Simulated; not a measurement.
# Co3O4: the cost of one run

Method: DFT PBE+U (U_eff = 3.3 eV on Co 3d), scalar-relativistic, plane waves, PAW.

The COD entry's cell or inner coordinates are ideal or old and differ from later refinements, so a difference from it is no clean test against experiment.

## 1. The starting structure

The structure is cubic, space group Fd-3m (No. 227). Conventional cell: a = 8.065 Å, b = 8.065 Å, c = 8.065 Å, α = 90.00°, β = 90.00°, γ = 90.00°. Co (site symmetry -3m) is surrounded by 6 O at 1.92 Å. Co (site symmetry -43m) has 4 O at 1.93 Å as nearest neighbours. O (site symmetry 3m) is surrounded by 4 Co at 1.92 to 1.93 Å.

Structure file:

```xyz
14
Lattice="0.0000 4.0325 4.0325 4.0325 0.0000 4.0325 4.0325 4.0325 0.0000" Properties=species:S:1:pos:R:3 pbc="T T T"
Co    5.0406    5.0406    5.0406
Co    5.0406    3.0244    3.0244
Co    3.0244    3.0244    5.0406
Co    3.0244    5.0406    3.0244
Co    0.0000    0.0000    0.0000
Co    2.0162    2.0162    2.0162
O     3.1292    3.1292    3.1292
O     6.9520    5.1455    5.1455
O     4.9358    4.9358    3.1292
O     5.1455    6.9520    5.1455
O     3.1292    4.9358    4.9358
O     6.9520    6.9520    6.9520
O     4.9358    3.1292    4.9358
O     5.1455    5.1455    6.9520
```

Starting moments: Co 4.00 μB.

## 2. First run, at the start cell

input.yaml

```yaml
crystal:
  lattice:
    - [0.0, 4.0325, 4.0325]
    - [4.0325, 0.0, 4.0325]
    - [4.0325, 4.0325, 0.0]
  atoms:
    - { symbol: Co, position: [0.625, 0.625, 0.625], spin: 4.0 }
    - { symbol: Co, position: [0.125, 0.625, 0.625], spin: 4.0 }
    - { symbol: Co, position: [0.625, 0.625, 0.125], spin: 4.0 }
    - { symbol: Co, position: [0.625, 0.125, 0.625], spin: 4.0 }
    - { symbol: Co, position: [0.0, 0.0, 0.0], spin: 4.0 }
    - { symbol: Co, position: [0.25, 0.25, 0.25], spin: 4.0 }
    - { symbol: O, position: [0.388, 0.388, 0.388] }
    - { symbol: O, position: [0.414, 0.862, 0.862] }
    - { symbol: O, position: [0.388, 0.388, 0.836] }
    - { symbol: O, position: [0.862, 0.414, 0.862] }
    - { symbol: O, position: [0.836, 0.388, 0.388] }
    - { symbol: O, position: [0.862, 0.862, 0.862] }
    - { symbol: O, position: [0.388, 0.836, 0.388] }
    - { symbol: O, position: [0.862, 0.862, 0.414] }
basis:
  ecutwfc: 420
  ecutrho_ratio: 4
kpoints:
  mp_grid: { grid: [3, 3, 3] }
hamiltonian:
  xc: pbe
  hubbard: { sites: [{ species: Co, l: d, u_eff: 3.3 }] }
scf:
  occupations: { method: gaussian, width: 0.05 }
output:
  forces: true
  stress: true
  eigenvalues: true
  populations: true
  hubbard: { sites: [{ species: Co, l: d }] }
magnetization:
  spin_polarized: true
```

Launch:

```sh
$ dft run input.yaml --threads 4 --pin off --max-ram 10240MiB --backend cpu --events-out ev --progress --plain --runs-dir out
```

**Question.** How long does this run take on 4 threads of Intel Xeon Platinum 8375C at 2.90GHz (Ice Lake), shared host, and how much memory does it need?

About 4.5 min, with a peak of 1.8 GiB.
